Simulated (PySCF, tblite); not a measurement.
# C6H11BF2Se: geometry, infrared bands and NMR shifts

Wanted: the infrared bands and NMR shifts of C6H11BF2Se (`C[C@@H]1CC[C@@H](B(F)F)C[Se]1`), by calculation.

Programs: tblite 0.8.0 and PySCF 2.14.0, with density-fitted response routines of our own. Each step states its level of theory. These are calculated values for one molecule in the gas phase, unless marked as measured. Atoms are numbered from 0 throughout.

## Step 1: Starting geometry

21 atoms, charge 0, multiplicity 1; geometry from: force field or distance geometry start.

Bonds of the start (Å): C0–C1 1.52, C1–C2 1.55, C2–C3 1.53, C3–C4 1.55, C4–B5 1.60, B5–F6 1.45, B5–F7 1.45, C4–C8 1.53, C8–Se9 1.96, Se9–C1 1.96, C0–H10 1.12, C0–H11 1.12, C0–H12 1.12, C1–H13 1.11, C2–H14 1.11, C2–H15 1.12, C3–H16 1.12, C3–H17 1.10, C4–H18 1.11, C8–H19 1.11, C8–H20 1.11.

## Step 2: Geometry optimisation with GFN2-xTB

The job: settings as JSON, then the geometry in Å.

```
{"job": {"kind": "relax", "xc": "GFN2-xTB", "basis": "xTB"}, "charge": 0, "multiplicity": 1}
C     -2.942100     0.602700     0.301200
C     -1.443500     0.569900     0.077700
C     -0.924000    -0.887700     0.043500
C      0.546400    -0.958400    -0.364600
C      1.473400    -0.307700     0.690400
B      3.000600    -0.561000     0.283700
F      3.871500    -1.294000     1.174600
F      3.534300    -0.049100    -0.958200
C      1.215000     1.198600     0.799900
Se    -0.566900     1.536400     1.542900
H     -3.474400     0.088300    -0.534600
H     -3.225300     0.106800     1.260700
H     -3.304800     1.660800     0.342500
H     -1.205000     1.073400    -0.877300
H     -1.524800    -1.443400    -0.711600
H     -1.089000    -1.373400     1.039000
H      0.812600    -2.039600    -0.448400
H      0.688200    -0.503400    -1.356100
H      1.306600    -0.776300     1.681200
H      1.297700     1.698200    -0.187500
H      1.944500     1.675900     1.490700
```

Run with:

```sh
OMP_NUM_THREADS=1 python probes_run.py task.json out
```

The driver reads the jobs from task.json and runs them one after another.

The log of the run:

```text
step      E/eV     max force
  0    -881.88794    3.620
  1    -882.34085    2.332
  2    -882.49000    2.692
  3    -882.56006    0.624
  4    -882.58004    0.397
  5    -882.59222    0.185
  6    -882.59402    0.115
  7    -882.59623    0.085
  8    -882.59688    0.091
  9    -882.59771    0.061
 10    -882.59812    0.054
 11    -882.59847    0.046
 12    -882.59874    0.048
 13    -882.59900    0.038
 14    -882.59924    0.042
 15    -882.59951    0.044
 16    -882.59982    0.044
 17    -882.60014    0.049
 18    -882.60039    0.036
 19    -882.60056    0.023
 20    -882.60067    0.027
 21    -882.60077    0.031
 22    -882.60084    0.026
 23    -882.60091    0.016
 24    -882.60096    0.018
 25    -882.60101    0.018
 26    -882.60107    0.020
 27    -882.60113    0.015
 28    -882.60118    0.018
 29    -882.60122    0.016
 30    -882.60126    0.016
 31    -882.60130    0.016
 32    -882.60135    0.020
 33    -882.60139    0.016
 34    -882.60142    0.013
 35    -882.60144    0.012
 36    -882.60146    0.011
 37    -882.60148    0.009
```

Hardware: 1 thread of Arm Neoverse V1, shared host.

Step by step: (not every step is listed)

| step | energy from step 0 (eV) | largest force (eV/Å) |
| --- | --- | --- |
| 0 | 0.0000 | 3.6201 |
| 1 | -0.4529 | 2.3320 |
| 2 | -0.6021 | 2.6920 |
| 3 | -0.6721 | 0.6237 |
| 4 | -0.6921 | 0.3967 |
| 5 | -0.7043 | 0.1850 |
| 6 | -0.7061 | 0.1153 |
| 7 | -0.7083 | 0.0855 |
| 8 | -0.7089 | 0.0913 |
| 10 | -0.7102 | 0.0538 |
| 12 | -0.7108 | 0.0482 |
| 14 | -0.7113 | 0.0420 |
| 16 | -0.7119 | 0.0440 |
| 18 | -0.7124 | 0.0358 |
| 20 | -0.7127 | 0.0272 |
| 22 | -0.7129 | 0.0260 |
| 24 | -0.7130 | 0.0183 |
| 26 | -0.7131 | 0.0203 |
| 28 | -0.7132 | 0.0179 |
| 30 | -0.7133 | 0.0163 |
| 32 | -0.7134 | 0.0204 |
| 33 | -0.7135 | 0.0162 |
| 34 | -0.7135 | 0.0130 |
| 35 | -0.7135 | 0.0121 |
| 36 | -0.7135 | 0.0108 |
| 37 | -0.7135 | 0.0093 |

Distances of close pairs at the start and the end, largest changes first:

```csv
bond,before (Å),after (Å),change (Å)
B5–F6,1.445,1.316,-0.130
B5–F7,1.445,1.318,-0.128
C0–H12,1.119,1.089,-0.031
C1–Se9,1.962,1.992,+0.030
C0–H11,1.117,1.089,-0.028
C0–H10,1.116,1.089,-0.028
C1–C2,1.548,1.521,-0.027
C2–H15,1.120,1.093,-0.027
```

The end geometry stands in the next job.

## Step 3: Infrared spectrum with GFN2-xTB

The job: settings as JSON, then the geometry in Å.

```
{"job": {"kind": "ir", "xc": "GFN2-xTB", "basis": "xTB"}, "charge": 0, "multiplicity": 1}
C     -2.968573     0.593217     0.297932
C     -1.469141     0.553239     0.060698
C     -0.929234    -0.868454     0.041846
C      0.544288    -0.959968    -0.351272
C      1.487634    -0.325892     0.690635
B      3.007106    -0.566904     0.291901
F      3.868325    -1.214487     1.047216
F      3.519720    -0.116832    -0.835310
C      1.243713     1.182368     0.803169
Se    -0.549489     1.589394     1.491491
H     -3.490599     0.090411    -0.514479
H     -3.216351     0.094267     1.233272
H     -3.318957     1.622536     0.353899
H     -1.218042     1.063389    -0.875573
H     -1.514508    -1.444731    -0.680856
H     -1.076859    -1.323220     1.024974
H      0.810211    -2.012888    -0.470127
H      0.696365    -0.468100    -1.315271
H      1.278665    -0.781732     1.664708
H      1.343422     1.667076    -0.170131
H      1.943385     1.644253     1.501025
```

The log of the run:

```text
mode    cm-1     km/mol
  1     -14.7      0.13
  2      62.0      0.65
  3      93.0      2.30
  4     117.3      2.49
  5     185.3      0.48
  6     208.5      0.68
  7     223.6      1.00
  8     239.4      3.08
  9     271.2      1.02
 10     294.2      1.62
 11     353.1      0.28
 12     429.6      9.03
 13     469.7      6.48
 14     505.6     20.25
 15     535.5      1.52
 16     559.8     53.17
 17     627.5     25.11
 18     785.7      1.20
 19     809.3      7.27
 20     854.3      2.42
 21     911.1      4.17
 22     934.1      9.86
 23     976.0      2.34
 24    1029.4      7.90
 25    1047.0      2.82
 26    1069.5      4.89
 27    1090.4      1.24
 28    1111.0     14.98
 29    1148.6     20.53
 30    1153.6      6.38
 31    1195.4     33.92
 32    1218.7     43.64
 33    1234.4     22.28
 34    1244.3     77.52
 35    1265.0    407.56
 36    1278.2      7.75
 37    1299.2    162.88
 38    1304.5    212.75
 39    1348.5     27.15
 40    1352.2      2.73
 41    1408.8      6.76
 42    1429.9      1.49
 43    1471.7      3.19
 44    1484.5      5.80
 45    1486.4      1.73
 46    1487.4      2.52
 47    2906.3     24.17
 48    2939.9      7.16
 49    2948.0     43.56
 50    2954.2     15.08
 51    2963.8     13.79
 52    2973.7     64.16
 53    2976.2     18.78
 54    2980.1     45.13
 55    3016.8     42.57
 56    3022.1     26.08
 57    3027.3     10.42
```

Hardware: 1 thread of Arm Neoverse V1, shared host.

Which atoms move in the most intense modes:

```csv
cm⁻¹,km/mol,atoms
560,53.2,"B5 45 %, F6 13 %"
1219,43.6,"H20 18 %, H13 15 %, H18 11 %"
1244,77.5,"H14 29 %, H16 17 %, H13 11 %"
1265,407.6,"B5 55 %, F7 16 %, C4 11 %"
1299,162.9,"H18 27 %, B5 26 %, H16 17 %"
1304,212.8,"H18 36 %, B5 26 %, C4 12 %"
2974,64.2,"H15 49 %, H16 21 %, H17 13 %"
2980,45.1,"H17 47 %, H16 44 %"
```

## Step 4: Shielding tensors: PBE0/pcSseg-1

The job, as its differences from that of step 3:

```diff
@@ -1,2 +1,2 @@
-{"job": {"kind": "ir", "xc": "GFN2-xTB", "basis": "xTB"}, "charge": 0, "multiplicity": 1}
+{"job": {"kind": "nmr", "xc": "PBE0", "basis": "pcSseg-1"}, "charge": 0, "multiplicity": 1}
 C     -2.968573     0.593217     0.297932
```

Method: GIAO PBE0/pcSseg-1 NMR shielding, non-relativistic, gas phase.

The log of the run:

```text
coarse grid: 81384 points
cycle   1  E = -2860.3035342703  dE =  1.254e-01  |g| = 9.275e-01  |ddm| = 4.241e+00
cycle   2  E = -2860.2620300725  dE =  4.150e-02  |g| = 9.641e-01  |ddm| = 9.225e-01
cycle   3  E = -2860.3916292844  dE = -1.296e-01  |g| = 1.702e-01  |ddm| = 5.903e-01
cycle   4  E = -2860.3957539085  dE = -4.125e-03  |g| = 4.146e-02  |ddm| = 1.289e-01
cycle   5  E = -2860.3960582210  dE = -3.043e-04  |g| = 1.164e-02  |ddm| = 3.834e-02
cycle   6  E = -2860.3960897593  dE = -3.154e-05  |g| = 2.552e-03  |ddm| = 1.220e-02
cycle   7  E = -2860.3960911030  dE = -1.344e-06  |g| = 9.841e-04  |ddm| = 3.298e-03
final grid: 173832 points
cycle   8  E = -2860.3962169217  dE =  1.534e-07  |g| = 1.414e-03  |ddm| = 3.275e-03
cycle   9  E = -2860.3962162838  dE =  6.380e-07  |g| = 2.095e-03  |ddm| = 3.401e-03
cycle  10  E = -2860.3962174494  dE = -1.166e-06  |g| = 1.420e-04  |ddm| = 2.062e-03
cycle  11  E = -2860.3962174541  dE = -4.708e-09  |g| = 1.465e-05  |ddm| = 1.229e-04
cycle  12  E = -2860.3962174541  dE = -3.820e-11  |g| = 5.556e-06  |ddm| = 1.719e-05
converged SCF energy = -2860.3962174541

GIAO shielding tensors (ppm)
atom      isotropic    diamagn.    paramagn.     s11        s22        s33       span
  0 C      162.725     244.431     -81.706    142.639    155.961    189.575     46.936
  1 C      140.458     246.075    -105.617    128.469    139.941    152.965     24.497
  2 C      145.601     247.546    -101.945    130.864    149.644    156.295     25.431
  3 C      154.558     247.761     -93.204    147.660    156.632    159.382     11.722
  4 C      156.230     254.252     -98.021    137.750    154.363    176.577     38.827
  5 B       73.407     193.904    -120.496     47.178     81.502     91.542     44.364
  6 F      241.686     463.834    -222.148     74.406    294.099    356.553    282.147
  7 F      253.196     468.883    -215.686     76.309    299.109    384.170    307.862
  8 C      153.296     247.688     -94.393    141.626    153.938    164.323     22.697
  9 Se    1447.787    2998.162   -1550.375    980.605   1573.976   1788.781    808.176
 10 H       30.343      28.060       2.283     25.689     27.204     38.136     12.447
 11 H       30.554      28.877       1.677     26.324     28.749     36.589     10.265
 12 H       30.271      28.157       2.114     24.917     28.317     37.578     12.661
 13 H       28.778      31.836      -3.058     25.326     26.865     34.144      8.818
 14 H       29.687      31.739      -2.052     24.165     28.914     35.982     11.817
 15 H       30.195      31.821      -1.626     27.295     28.839     34.450      7.155
 16 H       29.838      31.564      -1.726     23.682     29.210     36.623     12.942
 17 H       30.368      32.576      -2.208     26.154     29.500     35.450      9.296
 18 H       30.270      32.418      -2.148     26.491     29.420     34.901      8.410
 19 H       28.821      31.040      -2.219     22.471     28.578     35.414     12.943
 20 H       29.405      30.029      -0.624     22.591     28.693     36.930     14.339
```

Wall time 65 s (1 thread of Arm Neoverse V1, shared host); peak memory 1.1 GiB.

The references, computed at this level on geometries of the same kind, shield at (ppm): ¹H TMS 31.72, ¹³C TMS 186.9, ¹⁹F CFCl3 170.9, ¹¹B BF3·OEt2 100.1, ⁷⁷Se Me2Se 1758. Their shielding less the atom's gives the shift. The references are single molecules in the gas phase, so shifts against H2O, NH3, PH3, H3PO4 or CFCl3 are not on the usual liquid scales and can be off by tens of ppm. Atoms listed in one row are averaged.

```csv
atoms,environment,σ (ppm),δ (ppm)
C1,sp3 CH bonded to Se,140.5,46.5
C2,sp3 CH2 in a ring,145.6,41.3
C8,sp3 CH2 bonded to Se,153.3,33.6
C3,sp3 CH2 in a ring,154.6,32.4
C4,sp3 CH bonded to B,156.2,30.7
C0,methyl carbon,162.7,24.2
H13,hydrogen on an sp3 CH bonded to Se,28.78,2.94
H19,hydrogen on an sp3 CH2 bonded to Se,28.82,2.90
H20,hydrogen on an sp3 CH2 bonded to Se,29.40,2.31
H14,hydrogen on an sp3 CH2 in a ring,29.69,2.03
H16,hydrogen on an sp3 CH2 in a ring,29.84,1.88
H15,hydrogen on an sp3 CH2 in a ring,30.19,1.52
H18,hydrogen on an sp3 CH bonded to B,30.27,1.45
H17,hydrogen on an sp3 CH2 in a ring,30.37,1.35
"H10, H11, H12",hydrogen on a methyl carbon,30.39,1.33
B5,"boron bonded to C, 2 F",73.4,26.7
"F6, F7",fluorine bonded to B,247.4,-76.5
Se9,"selenium bonded to 2 C, in a 6-membered ring",1448,311
```

Charges from the same density, by scheme (e):

```
 atoms  Mulliken    IAO  Hirshfeld  ESP fit
    C0     -0.18  -0.42      -0.12    -0.54
    C1     -0.41  -0.19      -0.03    -0.01
    C2     -0.13  -0.26      -0.07    -0.03
    C3     -0.20  -0.25      -0.07    -0.17
    C4     -0.44  -0.29      -0.11     0.08
    B5      0.80   0.74       0.32     0.59
F6, F7     -0.29  -0.31      -0.14    -0.28
    C8     -0.27  -0.36      -0.09    -0.58
   Se9     -0.05   0.08       0.03    -0.13
```

Mayer bond orders: C0–C1 1.03, C1–C2 0.96, C2–C3 1.05, C3–C4 1.01, C4–B5 0.92, B5–F6 1.14, B5–F7 1.11, C4–C8 0.99, C8–Se9 1.03, Se9–C1 1.00.

Ring of atoms C1, C2, C3, C4, C8, Se9: NICS(0) -3.2, NICS(1) -2.2, NICS(1)zz 4.6 ppm (means of both faces).

## Step 5: Outcome

| quantity | value |
| --- | --- |
| strongest single infrared mode (GFN2-xTB) | 1265 cm⁻¹, 408 km/mol |
| zero-point energy (GFN2-xTB) | 103.4 kcal/mol |
| ¹³C shifts against TMS (PBE0/pcSseg-1) | 46.5, 41.3, 33.6, 32.4, 30.7, 24.2 ppm |
| ¹H shifts against TMS (PBE0/pcSseg-1, means over atoms taken as alike) | 2.94, 2.90, 2.31, 2.03, 1.88, 1.52, 1.45, 1.35, 1.33 ppm |
| ¹¹B shifts against BF3·OEt2 (PBE0/pcSseg-1) | 26.7 ppm |
| ¹⁹F shifts against CFCl3 (PBE0/pcSseg-1, means over atoms taken as alike) | -76.5 ppm |
| ⁷⁷Se shifts against Me2Se (PBE0/pcSseg-1) | 311 ppm |

**Reading.** Relaxing lowered the energy by 0.714 eV in 37 steps; the close pair that moved most is B5–F6, from 1.445 to 1.316 Å. The lowest mode is slightly imaginary (15i cm⁻¹), a soft motion within the noise of the Hessian, so the minimum is not strictly shown. The strongest single mode, at 1265 cm⁻¹, moves mainly B5. GFN2-xTB is a fitted tight-binding method: band positions and strengths are rough. Its intensities can rank the bands wrongly. At PBE0/pcSseg-1: The widest tensor belongs to Se9: span 808 ppm, with a paramagnetic part of -1550 ppm. Spin-orbit coupling is left out, which matters for shieldings and couplings at and beside the heavy atoms.
